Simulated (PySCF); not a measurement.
# CH7NO2Si2 (SMILES NC(=O)[SiH2]O[SiH3]) at 4 levels

Aim: a comparison of 4 runs (HF/STO-3G, HF/3-21G, HF/def2-SVP, PBE0/def2-SVP) of CH7NO2Si2. 

The results are computed with PySCF 2.14.0.

## Step 1: The structure to begin with

CH7NO2Si2: 13 atoms, total charge 0, spin state singlet. SMILES: `NC(=O)[SiH2]O[SiH3]`. Geometry: relaxed at GFN2-xTB. This is one conformer, not always the lowest.

Bond lengths: N1–C2 1.351 Å, C2–O3 1.217 Å, C2–Si4 1.918 Å, Si4–O5 1.625 Å, O5–Si6 1.627 Å, N1–H7 1.009 Å, N1–H8 1.004 Å, Si4–H9 1.460 Å, Si4–H10 1.460 Å, Si6–H11 1.460 Å, Si6–H12 1.462 Å, Si6–H13 1.459 Å. Some angles: N1–C2–O3 121.8°, N1–C2–Si4 117.2°, O3–C2–Si4 121.0°, C2–Si4–O5 105.2°, Si4–O5–Si6 154.7°, C2–N1–H7 120.1°, C2–N1–H8 120.6°, C2–Si4–H9 110.8°, C2–Si4–H10 110.5°, O5–Si4–H9 108.6°.

## Step 2: Energy and forces at HF/STO-3G (run 1)

The input, start.xyz:

```xyz
13

N      1.477410    -1.222060    -1.065340
C      0.575460    -1.888400    -0.311690
O      0.593880    -3.101380    -0.212790
Si    -0.742200    -0.842060     0.608090
O     -0.420590     0.698840     0.204420
Si    -0.587330     2.313210     0.312240
H      2.190250    -1.729580    -1.567640
H      1.440550    -0.221710    -1.141190
H     -2.084920    -1.173900     0.142110
H     -0.602110    -0.997420     2.053050
H      0.192940     2.743340     1.468970
H     -0.029190     2.791750    -0.951130
H     -2.004140     2.629360     0.460910
```

The input, job.py:

```python
import pyscf.grad
from pyscf import gto

system = gto.Mole()
system.atom = 'start.xyz'
system.spin = 0
system.max_memory = 1860
system.verbose = 3
system.basis = 'sto-3g'
system.build()

hf = system.RHF()
hf.conv_tol = 1e-10
hf.kernel()
if not hf.converged:
    hf = hf.newton().run(hf.mo_coeff, hf.mo_occ)

e_final = hf.e_tot
print('E = %.10f Eh' % e_final)
grad = hf.Gradients().kernel()
hf.analyze()
```

Started as:

```sh
OMP_NUM_THREADS=1 python job.py
```

The log of the run:

```text
converged SCF energy = -814.121130346611
E = -814.1211303466 Eh
--------------- RHF gradients ---------------
         x                y                z
0 N    -0.0331718095    -0.0263871239     0.0273017319
1 C     0.0537326093     0.0153267876    -0.0425635579
2 O    -0.0036832323     0.0279914436     0.0002208652
3 Si     0.0065182706    -0.0233613168    -0.0042232555
4 O    -0.0058010349     0.0068880497     0.0056804807
5 Si    -0.0005400203     0.0168850357    -0.0008439887
6 H    -0.0062844358     0.0006445955     0.0050225011
7 H    -0.0018589217    -0.0120687879     0.0029238300
8 H    -0.0163829755     0.0018981788    -0.0091638171
9 H     0.0045251648     0.0042120650     0.0178351709
10 H     0.0122013190    -0.0035746034     0.0159545723
11 H     0.0096824715    -0.0042326689    -0.0199149404
12 H    -0.0189374052    -0.0042216551     0.0017704073
----------------------------------------------
**** MO energy ****
MO #1   energy= -68.0221187411219  occ= 2
MO #2   energy= -68.0164136350597  occ= 2
MO #3   energy= -20.1895836801203  occ= 2
MO #4   energy= -20.0872527041876  occ= 2
MO #5   energy= -15.3270995232345  occ= 2
MO #6   energy= -11.0875885979292  occ= 2
MO #7   energy= -5.99903229088974  occ= 2
MO #8   energy= -5.99472543059254  occ= 2
MO #9   energy= -4.02474246552212  occ= 2
MO #10  energy= -4.02451499379521  occ= 2
MO #11  energy= -4.02439080430277  occ= 2
MO #12  energy= -4.02046464980473  occ= 2
MO #13  energy= -4.02013117815846  occ= 2
MO #14  energy= -4.02006991046874  occ= 2
MO #15  energy= -1.28956676265138  occ= 2
MO #16  energy= -1.19756846967083  occ= 2
MO #17  energy= -1.11436917698705  occ= 2
MO #18  energy= -0.762941573762361 occ= 2
MO #19  energy= -0.699442760819357 occ= 2
MO #20  energy= -0.656777570585862 occ= 2
MO #21  energy= -0.625838873210154 occ= 2
MO #22  energy= -0.535589913572133 occ= 2
MO #23  energy= -0.505432783974239 occ= 2
MO #24  energy= -0.475302964944122 occ= 2
MO #25  energy= -0.472403203453111 occ= 2
MO #26  energy= -0.465624664187465 occ= 2
MO #27  energy= -0.443197854603905 occ= 2
MO #28  energy= -0.436784960511791 occ= 2
MO #29  energy= -0.334902978169264 occ= 2
MO #30  energy= -0.310589094226324 occ= 2
MO #31  energy= -0.285844883151269 occ= 2
MO #32  energy= -0.26021460559567  occ= 2
MO #33  energy= 0.345904494552305  occ= 0
MO #34  energy= 0.43631019713835   occ= 0
MO #35  energy= 0.464608939495491  occ= 0
MO #36  energy= 0.491944334380268  occ= 0
MO #37  energy= 0.541147856236514  occ= 0
MO #38  energy= 0.574708568409237  occ= 0
MO #39  energy= 0.591637589587403  occ= 0
MO #40  energy= 0.617113405853596  occ= 0
MO #41  energy= 0.636460024227978  occ= 0
MO #42  energy= 0.723575756879408  occ= 0
MO #43  energy= 0.738948211757413  occ= 0
MO #44  energy= 0.887124606961113  occ= 0
MO #45  energy= 1.05465425004648   occ= 0
 ** Mulliken atomic charges  **
charge of    0N =     -0.27723
charge of    1C =      0.05498
charge of    2O =     -0.25490
charge of    3Si =      0.75901
charge of    4O =     -0.53418
charge of    5Si =      0.74350
charge of    6H =      0.14031
charge of    7H =      0.14058
charge of    8H =     -0.15185
charge of    9H =     -0.15315
charge of   10H =     -0.15649
charge of   11H =     -0.15414
charge of   12H =     -0.15644
Dipole moment(X, Y, Z, Debye): -0.17937,  3.07825, -0.04900
```

It took 9 s on 1 thread of Intel Xeon at 2.50GHz (Skylake/Cascade Lake), shared host; peak memory 0.12 GiB.

## Step 3: Energy and gradient at HF/3-21G (run 2)

The input, input.py:

```python
# NC(=O)[SiH2]O[SiH3]
import pyscf.grad
from pyscf import gto

system = gto.Mole()
system.atom = '''
N    1.477410  -1.222060  -1.065340
C    0.575460  -1.888400  -0.311690
O    0.593880  -3.101380  -0.212790
Si  -0.742200  -0.842060   0.608090
O   -0.420590   0.698840   0.204420
Si  -0.587330   2.313210   0.312240
H    2.190250  -1.729580  -1.567640
H    1.440550  -0.221710  -1.141190
H   -2.084920  -1.173900   0.142110
H   -0.602110  -0.997420   2.053050
H    0.192940   2.743340   1.468970
H   -0.029190   2.791750  -0.951130
H   -2.004140   2.629360   0.460910
'''
system.basis = '3-21g'
system.verbose = 4
system.spin = 0
system.max_memory = 1860
system.charge = 0
system.build()

mf = system.RHF()
mf.conv_tol = 1e-10
mf.kernel()
if not mf.converged:
    mf = mf.newton().run(mf.mo_coeff, mf.mo_occ)

etot = mf.e_tot
print('E(%s) = %.9f' % ('HF', etot))
grad = mf.Gradients().kernel()
mf.analyze()
```

Started as:

```sh
OMP_NUM_THREADS=1 python input.py
```

The log of the run:

```text
PySCF version 2.14.0

[... 86 lines left out ...]
Nuclear Repulsion Energy =             363.686607013261494
[... 9 lines left out ...]
MO #4   energy= -20.4113555937715  occ= 2
[... 7 lines left out ...]
MO #12  energy= -4.24339128238148  occ= 2
[... 7 lines left out ...]
MO #20  energy= -0.728839554538857 occ= 2
[... 7 lines left out ...]
MO #28  energy= -0.501458703688073 occ= 2
[... 7 lines left out ...]
MO #36  energy= 0.212769353320345  occ= 0
[... 7 lines left out ...]
MO #44  energy= 0.418060043401847  occ= 0
[... 7 lines left out ...]
MO #52  energy= 0.692873711624353  occ= 0
[... 7 lines left out ...]
MO #60  energy= 1.34558441187213   occ= 0
[... 7 lines left out ...]
MO #68  energy= 1.89694746219782   occ= 0
[... 7 lines left out ...]
MO #76  energy= 3.60479225758004   occ= 0
[... 53 lines left out ...]
pop of  5 Si 3s           0.98843
pop of  5 Si 4s           0.00543
pop of  5 Si 2px          1.99983
pop of  5 Si 2py          1.99970
pop of  5 Si 2pz          1.99983
pop of  5 Si 3px          0.82963
pop of  5 Si 3py          0.46049
pop of  5 Si 3pz          0.83519
pop of  5 Si 4px          0.01955
pop of  5 Si 4py          0.00839
pop of  5 Si 4pz          0.01893
pop of  6 H 1s            0.75833
pop of  6 H 2s            0.01386
pop of  7 H 1s            0.75524
pop of  7 H 2s            0.01408
pop of  8 H 1s            1.12688
pop of  8 H 2s            0.00232
pop of  9 H 1s            1.12943
pop of  9 H 2s            0.00242
pop of  10 H 1s           1.13284
pop of  10 H 2s           0.00218
pop of  11 H 1s           1.12930
pop of  11 H 2s           0.00171
pop of  12 H 1s           1.13399
pop of  12 H 2s           0.00230
 ** Mulliken atomic charges  **
charge of    0N =     -0.42466
charge of    1C =      0.21677
charge of    2O =     -0.49751
charge of    3Si =      0.92421
charge of    4O =     -0.84875
charge of    5Si =      0.83482
charge of    6H =      0.22780
charge of    7H =      0.23068
charge of    8H =     -0.12920
charge of    9H =     -0.13185
charge of   10H =     -0.13501
charge of   11H =     -0.13101
charge of   12H =     -0.13629
Dipole moment(X, Y, Z, Debye): -0.00749,  4.35268, -0.25918
```

Wall time 9.3 s (1 thread of Intel Xeon at 2.50GHz (Skylake/Cascade Lake), shared host); peak memory 0.15 GiB.

Run 3 isn't shown in full; the table further down has it.

## Step 4: Energy and forces at PBE0/def2-SVP (run 4)

The input, calc.py:

```python
from pyscf import gto, dft

mol = gto.M(
    atom='''
N    1.477410  -1.222060  -1.065340
C    0.575460  -1.888400  -0.311690
O    0.593880  -3.101380  -0.212790
Si  -0.742200  -0.842060   0.608090
O   -0.420590   0.698840   0.204420
Si  -0.587330   2.313210   0.312240
H    2.190250  -1.729580  -1.567640
H    1.440550  -0.221710  -1.141190
H   -2.084920  -1.173900   0.142110
H   -0.602110  -0.997420   2.053050
H    0.192940   2.743340   1.468970
H   -0.029190   2.791750  -0.951130
H   -2.004140   2.629360   0.460910
''',
    max_memory=1860,
    basis='def2-svp',
    verbose=3,
)

ks = dft.RKS(mol, xc='pbe0')
ks.grids.level = 5
ks.conv_tol = 1e-10
ks.kernel()
if not ks.converged:
    ks = ks.newton().run(ks.mo_coeff, ks.mo_occ)

energy = ks.e_tot
print('E(%s) = %.9f' % ('PBE0', energy))
grad = ks.nuc_grad_method().kernel()
ks.analyze()
```

Started as:

```sh
OMP_NUM_THREADS=1 python calc.py
```

The log of the run:

```text
converged SCF energy = -825.691931003648
[... 15 lines left out ...]
MO #6   energy= -10.3146201044945  occ= 2
[... 10 lines left out ...]
MO #17  energy= -0.917669568837621 occ= 2
[... 10 lines left out ...]
MO #28  energy= -0.369865267138261 occ= 2
[... 10 lines left out ...]
MO #39  energy= 0.0899067873857882 occ= 0
[... 10 lines left out ...]
MO #50  energy= 0.350864027973141  occ= 0
[... 10 lines left out ...]
MO #61  energy= 0.561892201402163  occ= 0
[... 10 lines left out ...]
MO #72  energy= 0.890320529725122  occ= 0
[... 10 lines left out ...]
MO #83  energy= 1.24496283716766   occ= 0
[... 10 lines left out ...]
MO #94  energy= 1.65935746260093   occ= 0
[... 10 lines left out ...]
MO #105 energy= 2.01513791373876   occ= 0
[... 10 lines left out ...]
MO #116 energy= 2.66816414615972   occ= 0
[... 10 lines left out ...]
MO #127 energy= 3.67922375627633   occ= 0
[... 14 lines left out ...]
Dipole moment(X, Y, Z, Debye):  0.49066,  3.74707, -0.65908
```

Run time: 2.3 min. Hardware: 1 thread of Intel Xeon at 2.50GHz (Skylake/Cascade Lake), shared host; peak memory 1.4 GiB.

## Step 5: All runs side by side

```
run          level  integration grid  energy (Eh)  dipole moment (D)  HOMO energy (eV)  LUMO energy (eV)  wall time
  1      HF/STO-3G                 –  -814.121130               3.08             -7.08              9.41        9 s
  2       HF/3-21G                 –  -819.633166               4.36            -10.21              3.74      9.3 s
  3    HF/def2-SVP                 –  -823.703841               4.35            -10.67              3.44       46 s
  4  PBE0/def2-SVP                 5  -825.691931               3.84             -6.70              0.12    2.3 min
```

## Step 6: Summary of results

```
                       quantity          value
            run 4: total energy  -825.69193 Eh
           run 4: dipole moment         3.84 D
             run 4: HOMO energy       -6.70 eV
             run 4: LUMO energy        0.12 eV
           run 4: HOMO–LUMO gap        6.82 eV
run 4: largest force on an atom     0.776 eV/Å
```

In words: The dipole moment (its size) runs from 3.08 D (HF/STO-3G) to 4.36 D (HF/3-21G). The HOMO–LUMO gap runs from 6.82 eV (PBE0/def2-SVP) to 16.49 eV (HF/STO-3G). The two ends differ in method and basis. In run 1 the basis is minimal, so the values are rough. All runs together took 3.4 min, the longest 2.3 min.
